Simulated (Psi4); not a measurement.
**MP2/def2-SVPD run of CH6Ge (methyl germane)**

Aim: the vertical ionisation energy of CH6Ge (methyl germane) at MP2/def2-SVPD, from 2 runs. 

Program for the calculation: Psi4 1.11.

9 further runs of the same task are left out: 9 that didn't finish.

**1. The system as given**

CH6Ge has 8 atoms, charge 0, and is taken as a singlet. As SMILES, `[CH3][GeH3]`. Geometry: relaxed at PBE0-D4/def2-TZVP.

Bond lengths: C1–Ge2 1.953 Å, C1–H3 1.090 Å, C1–H4 1.090 Å, C1–H5 1.091 Å, Ge2–H6 1.539 Å, Ge2–H7 1.539 Å, Ge2–H8 1.539 Å. Some angles: C1–Ge2–H6 110.4°, C1–Ge2–H7 110.4°, C1–Ge2–H8 110.4°, Ge2–C1–H3 110.3°, Ge2–C1–H4 110.3°, Ge2–C1–H5 110.3°, H6–Ge2–H7 108.5°, H6–Ge2–H8 108.5°, H7–Ge2–H8 108.5°, H3–C1–H4 108.6°.

**2. The energy at MP2/def2-SVPD**

input.in reads:

```
memory 1.6 GB

molecule mol {
  0 1
  C     -0.58751585     0.35961488    -1.83567996
  Ge     0.56105969    -0.34374118     1.60003111
  H     -2.60801102     0.76382730    -1.84531756
  H      0.41347208     1.98836983    -2.60479849
  H     -0.23545988    -1.26498267    -3.05379742
  H      0.05801459     1.94301640     3.32610695
  H      3.41492408    -0.90631265     1.62081810
  H     -0.84225093    -2.64788425     2.68737952
  units au
  symmetry c1
}

set basis def2-SVPD
set puream true
set e_convergence 1e-09
set d_convergence 1e-08
set scf_type pk
set num_frozen_docc 10
set mp2_type conv

e_tot = energy('mp2')
print_variables()
```

Started as:

```sh
$ psi4 input.in input.out -n 1
```

input.out:

```text
[...]
  Running in c1 symmetry.
[...]
  Nuclear repulsion =  119.994906979970438
[...]
  Multiplicity = 1
[...]
  Nalpha       = 22
  Nbeta        = 22
[...]
    Number of basis functions: 106
[...]
   @RHF iter   1: -2115.26298866479010   -3.07524e+00   2.03899e-02 DIIS/ADIIS
[...]
   @RHF iter  11: -2116.43053065052845   -1.36424e-12   1.94548e-09 DIIS
[...]
    Orbital Energies [Eh]
    ---------------------
    Doubly Occupied:
       1A   -405.189788     2A    -52.115566     3A    -46.216965
       4A    -46.216965     5A    -46.216730     6A    -11.224598
       7A     -7.171181     8A     -5.149375     9A     -5.149375
      10A     -5.148910    11A     -1.623587    12A     -1.623586
      13A     -1.622907    14A     -1.619465    15A     -1.619464
      16A     -0.936913    17A     -0.703987    18A     -0.565250
      19A     -0.565214    20A     -0.456248    21A     -0.456235
      22A     -0.439643
[...]
  @RHF Final Energy: -2116.43053065052845
   => Energetics <=
    Nuclear Repulsion Energy =            119.9949069799704375
    One-Electron Energy =               -3188.7869682373038813
    Two-Electron Energy =                 952.3615306068051041
    Total Energy =                      -2116.4305306505284534
[...]
 Multipole Moments:
 ------------------------------------------------------------------------------------
     Multipole            Electronic (a.u.)      Nuclear  (a.u.)        Total (a.u.)
 ------------------------------------------------------------------------------------
 L = 1.  Multiply by 2.5417464519 to convert [e a0] to [Debye]
 Dipole X            :          1.8518982           -1.9366215           -0.0847232
 Dipole Y            :         -1.1341161            1.1858883            0.0517722
 Dipole Z            :          5.5398595           -5.7931803           -0.2533208
 Magnitude           :                                                    0.2720842
[...]
	SCS-MP2 Total Energy (a.u.)        : -2116.82878780332521
	SOS-MP2 Total Energy (a.u.)        : -2116.79528228266554
	SCSN-MP2 Total Energy (a.u.)       : -2116.60743979961171
[...]
	SOS-PI-MP2 Total Energy (a.u.)     : -2116.85607422135490
[...]
	MP2 Total Energy (a.u.)            : -2116.83500690595520
[...]
```

Run time: 4.2 s. Hardware: 1 thread of AMD EPYC 9R45 (Zen 5), shared host; peak memory 0.71 GiB.

**3. The doublet cation, same level**

job.dat reads:

```
memory 1600 MB

molecule mol {
  1 2
  C
  Ge 1 R2
  H 1 R3 2 A3
  H 1 R4 3 A4 2 D4
  H 1 R5 3 A5 4 D5
  H 2 R6 1 A6 3 D6
  H 2 R7 6 A7 1 D7
  H 2 R8 7 A8 6 D8

  R2 = 1.952803
  R3 = 1.090398
  A3 = 110.30012
  R4 = 1.09046
  A4 = 108.63383
  D4 = -121.00575
  R5 = 1.090551
  A5 = 108.62587
  D5 = -117.99856
  R6 = 1.539319
  A6 = 110.41329
  D6 = -59.81003
  R7 = 1.539302
  A7 = 108.5094
  D7 = 121.14125
  R8 = 1.539231
  A8 = 108.50909
  D8 = -117.71891
  symmetry c1
  no_reorient
  no_com
}

set basis def2-SVPD
set reference uhf
set puream true
set e_convergence 1e-09
set d_convergence 1e-08
set scf_type pk
set num_frozen_docc 10
set mp2_type conv
set maxiter 100
set soscf true
set soscf_start_convergence 0.001

result, w = energy('mp2', return_wfn=True)
```

Started as:

```sh
$ psi4 job.dat job.out -n 1
```

job.out:

```text
[...]
  Running in c1 symmetry.
[...]
  Nuclear repulsion =  119.994923562683525
[...]
  Multiplicity = 2
[...]
  Nalpha       = 22
  Nbeta        = 21
[...]
    Number of basis functions: 106
[...]
   @UHF iter   1: -2114.90820377887485   -2.72046e+00   2.00428e-02 ADIIS/DIIS
[...]
   @UHF iter  36: -2116.04762342364165   -4.09273e-12   4.15835e-09 SOSCF, nmicro=conv
[...]
   @S^2 Observed:                7.597627999E-01
[...]
    Orbital Energies [Eh]
    ---------------------
    Alpha Occupied:
       1A   -405.462849     2A    -52.388472     3A    -46.492066
       4A    -46.488724     5A    -46.488724     6A    -11.546453
       7A     -7.444689     8A     -5.430507     9A     -5.418243
      10A     -5.418243    11A     -1.905366    12A     -1.896997
      13A     -1.896996    14A     -1.887429    15A     -1.887428
      16A     -1.267266    17A     -0.974865    18A     -0.859373
      19A     -0.859338    20A     -0.777816    21A     -0.692004
      22A     -0.691993
    Alpha Virtual:
      23A     -0.092244    24A     -0.071000    25A     -0.041620
[...]
  @UHF Final Energy: -2116.04762342364165
   => Energetics <=
    Nuclear Repulsion Energy =            119.9949235626835247
    One-Electron Energy =               -3176.7700366373537690
    Two-Electron Energy =                 940.7274896510283497
    Total Energy =                      -2116.0476234236416531
  UHF NO Occupations:
  HONO-2 :   20  A 1.9985228
  HONO-1 :   21  A 1.9978644
[...]
 Multipole Moments:
 ------------------------------------------------------------------------------------
     Multipole            Electronic (a.u.)      Nuclear  (a.u.)        Total (a.u.)
 ------------------------------------------------------------------------------------
 L = 1.  Multiply by 2.5417464519 to convert [e a0] to [Debye]
 Dipole X            :          0.0000177           -0.0000717           -0.0000540
 Dipole Y            :          0.0000691           -0.0000759           -0.0000068
 Dipole Z            :          4.7990276           -6.2223594           -1.4233318
 Magnitude           :                                                    1.4233318
[...]
	SCS-MP2 Total Energy (a.u.)        : -2116.41228066516078
	SOS-MP2 Total Energy (a.u.)        : -2116.41019673181927
	SCSN-MP2 Total Energy (a.u.)       : -2116.20588713531379
[...]
	SOS-PI-MP2 Total Energy (a.u.)     : -2116.43808698629437
[...]
	MP2 Total Energy (a.u.)            : -2116.41644853184380
[...]
```

It took 32 s on 1 thread of AMD EPYC 9R45 (Zen 5), shared host; peak memory 0.71 GiB.

**4. Results**

At MP2/def2-SVPD, 10 core orbitals frozen:

```
                                                                  quantity           value
                                               singlet CH6Ge: total energy  -2116.83501 Eh
                        singlet CH6Ge: HOMO energy (Hartree–Fock orbitals)       -11.96 eV
                        singlet CH6Ge: LUMO energy (Hartree–Fock orbitals)         2.21 eV
                      singlet CH6Ge: HOMO–LUMO gap (Hartree–Fock orbitals)        14.17 eV
               singlet CH6Ge: correlation energy (10 core orbitals frozen)      -404.5 mEh
                                              doublet cation: total energy  -2116.41645 Eh
doublet cation: HOMO energy (Hartree–Fock orbitals) (highest over α and β)       -18.37 eV
 doublet cation: LUMO energy (Hartree–Fock orbitals) (lowest over α and β)        -9.03 eV
              doublet cation: correlation energy (10 core orbitals frozen)      -368.8 mEh
                         doublet cation: ⟨S²⟩ of the reference determinant           0.760
                        vertical ionisation energy (to the doublet cation)       11.390 eV
```

In words: The vertical ionisation energy comes to 11.39 eV (1099 kJ/mol).
